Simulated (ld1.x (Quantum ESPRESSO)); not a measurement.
# Pseudopotential generation for Ge: PAW, LDA (PZ), part 2 of 2

Task: generate the file, and judge it by its errors in other configurations, its logarithmic derivatives, its ghosts and its cutoff.

ld1.x (Quantum ESPRESSO) 7.5; LDA (PZ), non-relativistic. Earlier steps stand in the parts before.

### Step 3. Transferability test

Contents of Ge.test.in:

```
 &input
   title='Ge', zed=32., rel=0, dft='PZ', iswitch=2,
   config='[Ar] 3d10 4s2 4p1.75'
 /
 &test
   file_pseudo='Ge.UPF', nconf=10,
   configts(1)='3s2 3p6 3d10 4s2 4p1.75',
   configts(2)='3s2 3p6 3d10 4s2 4p2',
   configts(3)='3s2 3p6 3d10 4s2 4p1',
   configts(4)='3s2 3p6 3d10 4s2 4p0',
   configts(5)='3s1 3p6 3d10 4s2 4p2',
   configts(6)='3s2 3p6 3d10 4s0 4p0',
   configts(7)='3s2 3p6 3d10 4s2 4p1.5',
   configts(8)='3s2 3p5 3d10 4s2 4p2',
   configts(9)='3s2 3p6 3d10 4s2 4p1.75', lsdts(9)=1,
   configts(10)='3s2 3p6 3d10 4s2 4p2', lsdts(10)=1
 /
```

The run is started by

```bash
$ ld1.x < Ge.test.in > Ge.test.out
```

Ge.test.out, the pseudopotential blocks, each with the warnings that came before it:

```text
     ---------------------- Testing the pseudopotential ----------------------

     Ge

     atomic number is 32.00   valence charge is 22.00
     dft =SLA  PZ   NOGX NOGC   lsd =0 sic =0 latt =0  beta=0.20 tr2=1.0E-14
     mesh =1207 r(mesh) = 100.41023 xmin = -7.00 dx = 0.01250

     n l     nl             e AE (Ry)        e PS (Ry)    De AE-PS (Ry)
     1 0     3S   1( 2.00)      -12.07304      -12.07304        0.00000
     2 1     3P   1( 6.00)       -8.53973       -8.53973        0.00000
     3 2     3D   1(10.00)       -2.38447       -2.38447        0.00000
     2 0     4S   1( 2.00)       -0.99167       -0.99167       -0.00000
     3 1     4P   1( 1.75)       -0.42568       -0.42568       -0.00000

     eps = 2.2E-16  iter =  3

     Etot =   -4147.491749 Ry,   -2073.745875 Ha,  -56429.499971 eV
     Etotps =  -682.188874 Ry,    -341.094437 Ha,   -9281.652468 eV

     Ekin =     642.443473 Ry,     321.221737 Ha,    8740.888745 eV
     Encl =   -1672.676472 Ry,    -836.338236 Ha,  -22757.922768 eV
     Ehrt =     499.399424 Ry,     249.699712 Ha,    6794.675314 eV
     Ecxc =    -151.355300 Ry,     -75.677650 Ha,   -2059.293759 eV
     (Ecc =      -0.000091 Ry,      -0.000045 Ha,      -0.001232 eV)

     ---------------------- End of pseudopotential test ----------------------

     ---------------------- Testing the pseudopotential ----------------------

     Ge

     atomic number is 32.00   valence charge is 22.00
     dft =SLA  PZ   NOGX NOGC   lsd =0 sic =0 latt =0  beta=0.20 tr2=1.0E-14
     mesh =1207 r(mesh) = 100.41023 xmin = -7.00 dx = 0.01250

     n l     nl             e AE (Ry)        e PS (Ry)    De AE-PS (Ry)
     1 0     3S   1( 2.00)      -11.92209      -11.92253        0.00044
     2 1     3P   1( 6.00)       -8.38878       -8.38939        0.00061
     3 2     3D   1(10.00)       -2.23378       -2.23415        0.00037
     2 0     4S   1( 2.00)       -0.85326       -0.85342        0.00017
     3 1     4P   1( 2.00)       -0.30022       -0.30023        0.00002

     eps = 5.7E-15  iter = 19

     Etot =   -4147.582319 Ry,   -2073.791159 Ha,  -56430.732232 eV
     Etotps =  -682.279443 Ry,    -341.139721 Ha,   -9282.884719 eV
     dEtot_ae =      -0.090570 Ry
     dEtot_ps =      -0.090569 Ry,   Delta E=      -0.000001 Ry

     Ekin =     642.658975 Ry,     321.329487 Ha,    8743.820794 eV
     Encl =   -1676.125108 Ry,    -838.062554 Ha,  -22804.843850 eV
     Ehrt =     502.648174 Ry,     251.324087 Ha,    6838.876799 eV
     Ecxc =    -151.461483 Ry,     -75.730742 Ha,   -2060.738463 eV
     (Ecc =      -0.000091 Ry,      -0.000045 Ha,      -0.001232 eV)

     ---------------------- End of pseudopotential test ----------------------

     ---------------------- Testing the pseudopotential ----------------------

     Ge

     atomic number is 32.00   valence charge is 22.00
     dft =SLA  PZ   NOGX NOGC   lsd =0 sic =0 latt =0  beta=0.20 tr2=1.0E-14
     mesh =1207 r(mesh) = 100.41023 xmin = -7.00 dx = 0.01250

     n l     nl             e AE (Ry)        e PS (Ry)    De AE-PS (Ry)
     1 0     3S   1( 2.00)      -12.58829      -12.58884        0.00055
     2 1     3P   1( 6.00)       -9.05494       -9.05502        0.00009
     3 2     3D   1(10.00)       -2.89821       -2.89885        0.00064
     2 0     4S   1( 2.00)       -1.45185       -1.45163       -0.00022
     3 1     4P   1( 1.00)       -0.84472       -0.84485        0.00013

     eps = 5.4E-15  iter = 17

     Etot =   -4147.018967 Ry,   -2073.509483 Ha,  -56423.067437 eV
     Etotps =  -681.716040 Ry,    -340.858020 Ha,   -9275.219235 eV
     dEtot_ae =       0.472783 Ry
     dEtot_ps =       0.472834 Ry,   Delta E=      -0.000051 Ry

     Ekin =     641.431610 Ry,     320.715805 Ha,    8727.121644 eV
     Encl =   -1660.694164 Ry,    -830.347082 Ha,  -22594.895162 eV
     Ehrt =     488.532384 Ry,     244.266192 Ha,    6646.821698 eV
     Ecxc =    -150.985870 Ry,     -75.492935 Ha,   -2054.267415 eV
     (Ecc =      -0.000091 Ry,      -0.000045 Ha,      -0.001232 eV)

     ---------------------- End of pseudopotential test ----------------------

     ---------------------- Testing the pseudopotential ----------------------

     Ge

     atomic number is 32.00   valence charge is 22.00
     dft =SLA  PZ   NOGX NOGC   lsd =0 sic =0 latt =0  beta=0.20 tr2=1.0E-14
     mesh =1207 r(mesh) = 100.41023 xmin = -7.00 dx = 0.01250

     n l     nl             e AE (Ry)        e PS (Ry)    De AE-PS (Ry)
     1 0     3S   1( 2.00)      -13.39346      -13.39936        0.00590  !
     2 1     3P   1( 6.00)       -9.85988       -9.86461        0.00473
     3 2     3D   1(10.00)       -3.69923       -3.70507        0.00584  !
     2 0     4S   1( 2.00)       -2.14342       -2.14377        0.00034
     3 1     4P   1( 0.00)       -1.47825       -1.47897        0.00071

     eps = 3.1E-15  iter = 21

     Etot =   -4145.863386 Ry,   -2072.931693 Ha,  -56407.344957 eV
     Etotps =  -680.560032 Ry,    -340.280016 Ha,   -9259.490946 eV
     dEtot_ae =       1.628364 Ry
     dEtot_ps =       1.628842 Ry,   Delta E=      -0.000478 Ry

     Ekin =     639.125890 Ry,     319.562945 Ha,    8695.750725 eV
     Encl =   -1641.409107 Ry,    -820.704554 Ha,  -22332.508601 eV
     Ehrt =     472.129911 Ry,     236.064955 Ha,    6423.654677 eV
     Ecxc =    -150.406725 Ry,     -75.203363 Ha,   -2046.387747 eV
     (Ecc =      -0.000091 Ry,      -0.000045 Ha,      -0.001232 eV)

     ---------------------- End of pseudopotential test ----------------------

     Warning: n=1, l=0 expected 0 nodes, found 1
     Warning: n=2, l=1 expected 0 nodes, found 1
     ---------------------- Testing the pseudopotential ----------------------

     Ge

     atomic number is 32.00   valence charge is 22.00
     dft =SLA  PZ   NOGX NOGC   lsd =0 sic =0 latt =0  beta=0.20 tr2=1.0E-14
     mesh =1207 r(mesh) = 100.41023 xmin = -7.00 dx = 0.01250

     n l     nl             e AE (Ry)        e PS (Ry)    De AE-PS (Ry)
     1 0     3S   1( 1.00)      -13.47748      -13.35112       -0.12636  !
     2 1     3P   1( 6.00)       -9.93091       -9.78124       -0.14967  !
     3 2     3D   1(10.00)       -3.71928       -3.59897       -0.12031  !
     2 0     4S   1( 2.00)       -1.66086       -1.62642       -0.03444  !
     3 1     4P   1( 2.00)       -0.98671       -1.00409        0.01738  !

     eps = 9.9E-15  iter = 30

     Etot =   -4134.902790 Ry,   -2067.451395 Ha,  -56258.218451 eV
     Etotps =  -669.655234 Ry,    -334.827617 Ha,   -9111.123616 eV
     dEtot_ae =      12.588960 Ry
     dEtot_ps =      12.533639 Ry,   Delta E=       0.055320 Ry

     Ekin =     621.721509 Ry,     310.860754 Ha,    8458.952057 eV
     Encl =   -1616.986144 Ry,    -808.493072 Ha,  -22000.217265 eV
     Ehrt =     475.071164 Ry,     237.535582 Ha,    6463.672471 eV
     Ecxc =    -149.461763 Ry,     -74.730881 Ha,   -2033.530879 eV
     (Ecc =      -0.000091 Ry,      -0.000045 Ha,      -0.001232 eV)

     ---------------------- End of pseudopotential test ----------------------

     ---------------------- Testing the pseudopotential ----------------------

     Ge

     atomic number is 32.00   valence charge is 22.00
     dft =SLA  PZ   NOGX NOGC   lsd =0 sic =0 latt =0  beta=0.20 tr2=1.0E-14
     mesh =1207 r(mesh) = 100.41023 xmin = -7.00 dx = 0.01250

     n l     nl             e AE (Ry)        e PS (Ry)    De AE-PS (Ry)
     1 0     3S   1( 2.00)      -15.51857      -15.53160        0.01303  !
     2 1     3P   1( 6.00)      -11.98216      -11.99147        0.00931  !
     3 2     3D   1(10.00)       -5.79841       -5.81054        0.01213  !
     2 0     4S   1( 0.00)       -3.78361       -3.78712        0.00351
     3 1     4P   1( 0.00)       -2.98255       -2.99888        0.01633  !

     eps = 8.6E-15  iter = 13

     Etot =   -4139.940422 Ry,   -2069.970211 Ha,  -56326.758926 eV
     Etotps =  -674.634069 Ry,    -337.317034 Ha,   -9178.864107 eV
     dEtot_ae =       7.551328 Ry
     dEtot_ps =       7.554805 Ry,   Delta E=      -0.003478 Ry

     Ekin =     632.044969 Ry,     316.022485 Ha,    8599.409888 eV
     Encl =   -1589.700891 Ry,    -794.850445 Ha,  -21628.982475 eV
     Ehrt =     431.991940 Ry,     215.995970 Ha,    5877.549768 eV
     Ecxc =    -148.970087 Ry,     -74.485043 Ha,   -2026.841288 eV
     (Ecc =      -0.000091 Ry,      -0.000045 Ha,      -0.001232 eV)

     ---------------------- End of pseudopotential test ----------------------

     ---------------------- Testing the pseudopotential ----------------------

     Ge

     atomic number is 32.00   valence charge is 22.00
     dft =SLA  PZ   NOGX NOGC   lsd =0 sic =0 latt =0  beta=0.20 tr2=1.0E-14
     mesh =1207 r(mesh) = 100.41023 xmin = -7.00 dx = 0.01250

     n l     nl             e AE (Ry)        e PS (Ry)    De AE-PS (Ry)
     1 0     3S   1( 2.00)      -12.23506      -12.23490       -0.00016
     2 1     3P   1( 6.00)       -8.70175       -8.70143       -0.00032
     3 2     3D   1(10.00)       -2.54612       -2.54602       -0.00011
     2 0     4S   1( 2.00)       -1.13821       -1.13808       -0.00013
     3 1     4P   1( 1.50)       -0.55881       -0.55882        0.00001

     eps = 8.4E-15  iter = 14

     Etot =   -4147.368839 Ry,   -2073.684419 Ha,  -56427.827691 eV
     Etotps =  -682.065957 Ry,    -341.032978 Ha,   -9279.980094 eV
     dEtot_ae =       0.122910 Ry
     dEtot_ps =       0.122917 Ry,   Delta E=      -0.000007 Ry

     Ekin =     642.168434 Ry,     321.084217 Ha,    8737.146651 eV
     Encl =   -1668.941919 Ry,    -834.470959 Ha,  -22707.111584 eV
     Ehrt =     495.947452 Ry,     247.973726 Ha,    6747.708834 eV
     Ecxc =    -151.239924 Ry,     -75.619962 Ha,   -2057.723995 eV
     (Ecc =      -0.000091 Ry,      -0.000045 Ha,      -0.001232 eV)

     ---------------------- End of pseudopotential test ----------------------

     BEWARE! Errors in PS-KS equations
     Warning: n=2, l=0 expected 1 nodes, found 2
     Warning: n=3, l=1 expected 1 nodes, found 2
     Warning: n=3, l=2 expected 0 nodes, found 1
     ---------------------- Testing the pseudopotential ----------------------

     Ge

     atomic number is 32.00   valence charge is 22.00
     dft =SLA  PZ   NOGX NOGC   lsd =0 sic =0 latt =0  beta=0.20 tr2=1.0E-14
     mesh =1207 r(mesh) = 100.41023 xmin = -7.00 dx = 0.01250

     n l     nl             e AE (Ry)        e PS (Ry)    De AE-PS (Ry)
     1 0     3S   1( 2.00)      -13.46453       -4.77624       -8.68828  !
     2 1     3P   1( 5.00)       -9.91939      -13.36219        3.44280  !
     3 2     3D   1(10.00)       -3.70701       -0.06863       -3.63838  !
     2 0     4S   1( 2.00)       -1.66009       -0.45719       -1.20290  !
     3 1     4P   1( 2.00)       -0.98648       -0.07976       -0.90672  !

     eps = 7.3E-15  iter = 35

     Etot =   -4138.448646 Ry,   -2069.224323 Ha,  -56306.462279 eV
     Etotps =  -172.156382 Ry,     -86.078191 Ha,   -2342.306897 eV
     dEtot_ae =       9.043104 Ry
     dEtot_ps =     510.032492 Ry,   Delta E=    -500.989389 Ry

     Ekin =     -78.123606 Ry,     -39.061803 Ha,   -1062.925813 eV
     Encl =       0.000000 Ry,       0.000000 Ha,       0.000000 eV
     Ehrt =       0.000000 Ry,       0.000000 Ha,       0.000000 eV
     Ecxc =     -94.032775 Ry,     -47.016388 Ha,   -1279.381084 eV
     (Ecc =      -0.000091 Ry,      -0.000045 Ha,      -0.001232 eV)

     ---------------------- End of pseudopotential test ----------------------

     ---------------------- Testing the pseudopotential ----------------------

     Ge

     atomic number is 32.00   valence charge is 22.00
     dft =SLA  PZ   NOGX NOGC   lsd =1 sic =0 latt =0  beta=0.20 tr2=1.0E-14
     mesh =1207 r(mesh) = 100.41023 xmin = -7.00 dx = 0.01250

     n l     nl             e AE (Ry)        e PS (Ry)    De AE-PS (Ry)
     1 0     3S   1( 1.00)      -12.06593      -12.06670        0.00076
     2 1     3P   1( 3.00)       -8.53313       -8.53392        0.00079
     3 2     3D   1( 5.00)       -2.38034       -2.38089        0.00056
     2 0     4S   1( 1.00)       -1.02145       -1.02160        0.00016
     3 1     4P   1( 1.75)       -0.45504       -0.45510        0.00006
     1 0     3S   2( 1.00)      -12.06086      -12.06152        0.00067
     2 1     3P   2( 3.00)       -8.52706       -8.52792        0.00087
     3 2     3D   2( 5.00)       -2.36932       -2.36998        0.00066
     2 0     4S   2( 1.00)       -0.94035       -0.94044        0.00010
     3 1     4P   2( 0.00)       -0.37554       -0.37544       -0.00010

     eps = 3.1E-15  iter = 21

     Etot =   -4147.525644 Ry,   -2073.762822 Ha,  -56429.961129 eV
     Etotps =  -682.222844 Ry,    -341.111422 Ha,   -9282.114652 eV
     dEtot_ae =      -0.033894 Ry
     dEtot_ps =      -0.033970 Ry,   Delta E=       0.000075 Ry

     Ekin =     642.549541 Ry,     321.274770 Ha,    8742.331866 eV
     Encl =   -1672.953477 Ry,    -836.476739 Ha,  -22761.691622 eV
     Ehrt =     499.582289 Ry,     249.791144 Ha,    6797.163311 eV
     Ecxc =    -151.401196 Ry,     -75.700598 Ha,   -2059.918207 eV
     (Ecc =      -0.000091 Ry,      -0.000045 Ha,      -0.001232 eV)

     ---------------------- End of pseudopotential test ----------------------

     ---------------------- Testing the pseudopotential ----------------------

     Ge

     atomic number is 32.00   valence charge is 22.00
     dft =SLA  PZ   NOGX NOGC   lsd =1 sic =0 latt =0  beta=0.20 tr2=1.0E-14
     mesh =1207 r(mesh) = 100.41023 xmin = -7.00 dx = 0.01250

     n l     nl             e AE (Ry)        e PS (Ry)    De AE-PS (Ry)
     1 0     3S   1( 1.00)      -11.91164      -11.91291        0.00127
     2 1     3P   1( 3.00)       -8.37887       -8.38035        0.00148
     3 2     3D   1( 5.00)       -2.22652       -2.22751        0.00099
     2 0     4S   1( 1.00)       -0.88298       -0.88332        0.00034
     3 1     4P   1( 2.00)       -0.32954       -0.32962        0.00008
     1 0     3S   2( 1.00)      -11.90624      -11.90750        0.00127
     2 1     3P   2( 3.00)       -8.37241       -8.37406        0.00165
     3 2     3D   2( 5.00)       -2.21475       -2.21591        0.00116
     2 0     4S   2( 1.00)       -0.79541       -0.79570        0.00029
     3 1     4P   2( 0.00)       -0.24456       -0.24446       -0.00009

     eps = 9.5E-15  iter = 23

     Etot =   -4147.623569 Ry,   -2073.811785 Ha,  -56431.293473 eV
     Etotps =  -682.320790 Ry,    -341.160395 Ha,   -9283.447286 eV
     dEtot_ae =      -0.131820 Ry
     dEtot_ps =      -0.131917 Ry,   Delta E=       0.000097 Ry

     Ekin =     642.787205 Ry,     321.393602 Ha,    8745.565453 eV
     Encl =   -1676.492392 Ry,    -838.246196 Ha,  -22809.841010 eV
     Ehrt =     502.903101 Ry,     251.451550 Ha,    6842.345262 eV
     Ecxc =    -151.518704 Ry,     -75.759352 Ha,   -2061.516990 eV
     (Ecc =      -0.000091 Ry,      -0.000045 Ha,      -0.001232 eV)

     ---------------------- End of pseudopotential test ----------------------
```

1 test gave no usable energy difference (3s2 3p5 3d10 4s2 4p2).

The tests as a table, with energies relative to 3s2 3p6 3d10 4s2 4p1.75. Spin-polarised rows fill open shells by Hund's rule and count from the unpolarised reference. A star marks tests that logged a warning.

| valence configuration | charge | ΔE all-electron (eV) | error AE − PS (meV) |
| --- | --- | --- | --- |
| 3s2 3p6 3d10 4s2 4p2 | 0 | -1.232 | 0.0 |
| 3s2 3p6 3d10 4s2 4p1 | +1 | 6.433 | -0.7 |
| 3s2 3p6 3d10 4s2 4p0 | +2 | 22.155 | -6.5 |
| 3s1 3p6 3d10 4s2 4p2 * | +1 | 171.282 | +753 |
| 3s2 3p6 3d10 4s0 4p0 | +4 | 102.741 | -47 |
| 3s2 3p6 3d10 4s2 4p1.5 | +0.5 | 1.672 | -0.1 |
| 3s2 3p6 3d10 4s2 4p1.75 (spin-polarised) | +0.25 | -0.461 | +1.0 |
| 3s2 3p6 3d10 4s2 4p2 (spin-polarised) | 0 | -1.794 | +1.3 |

### Step 4. Does it scatter like the atom?

Taken from the files of the generation run. The phase is arctan(r·u′/u) with u = r·R, unwrapped, with energies in Ry. A pole is an energy at which the radial function vanishes at the test radius. The pseudo phase is shifted by a multiple of π to meet the all-electron one at the reference energy. Levels narrower than the energy grid can be missing from the poles. Left out: s, p, where the overlap operator is not positive , so their phases aren't trusted. The last column is the largest difference on the grid between −1 and +1 Ry.

| channel | radius (bohr) | reference (Ry) | poles AE | poles PS | window around the reference with phases within 0.05 rad (Ry) | largest difference near zero (rad) |
| --- | --- | --- | --- | --- | --- | --- |
| d | 1.41 | -2.38 | -1.67 | -1.67 | the whole range | 0.000 |

Phases (rad) along the scan:

```csv
E (Ry),d AE,d PS
-14.00,1.377,1.377
-13.04,1.370,1.370
-12.08,1.361,1.361
-11.12,1.351,1.351
-10.16,1.340,1.340
-9.20,1.326,1.326
-8.24,1.309,1.309
-7.28,1.288,1.288
-6.32,1.258,1.258
-5.36,1.212,1.212
-4.40,1.126,1.126
-3.44,0.859,0.859
-2.48,-0.956,-0.956
-1.52,-1.609,-1.609
-0.56,-1.753,-1.753
0.40,-1.840,-1.840
1.36,-1.920,-1.920
2.32,-2.018,-2.017
3.28,-2.159,-2.159
4.24,-2.400,-2.399
```

### Step 5. Plane-wave convergence, by spherical Bessel functions

A separate test, outside the generator: the pseudo-atom's Hamiltonian at the reference potential is diagonalised in spherical Bessel functions j_l(qr) that vanish at 20 bohr, with q² up to the cutoff.

No cutoffs are read. The overlap operator is not positive in s, p (lowest eigenvalue -6.922), so the test is not defined there. The ghost test is not conclusive.

### Step 6. Outcome

This closing draws on all 2 parts.

| quantity | value |
| --- | --- |
| cutoffs | not determined |
| bound ghosts | not determined |
| largest test error (AE − PS), unpolarised tests | +753 meV, for 3s1 3p6 3d10 4s2 4p2 (one of 2 tests with a warning) (1 test unsolved) |
| largest phase difference near zero energy, channels read | 0.000 rad |
| lowest eigenvalue of the overlap (Bessel basis) | -6.922 (p) |

The overlap operator is not positive definite in s, p, so a plane-wave run would break down once the basis is large enough. The worst unpolarised test, 3s1 3p6 3d10 4s2 4p2, is off by 753 meV on 171.3 eV; by total energies transferability rates as poor. That test lies far up in energy; among those under 40 eV, nearer to bonding, the largest error is 6.5 meV. Of the tests 1 gave no usable energy difference, which is a warning in itself. No cutoffs are read. Ghosts could not be judged. Near zero energy the phases of the channels with partial waves that could be evaluated agree within 0.001 rad. All of this concerns the isolated atom, not yet a solid.

The calculation behind this took 2.2 s (wall time) on one thread (processor not recorded).
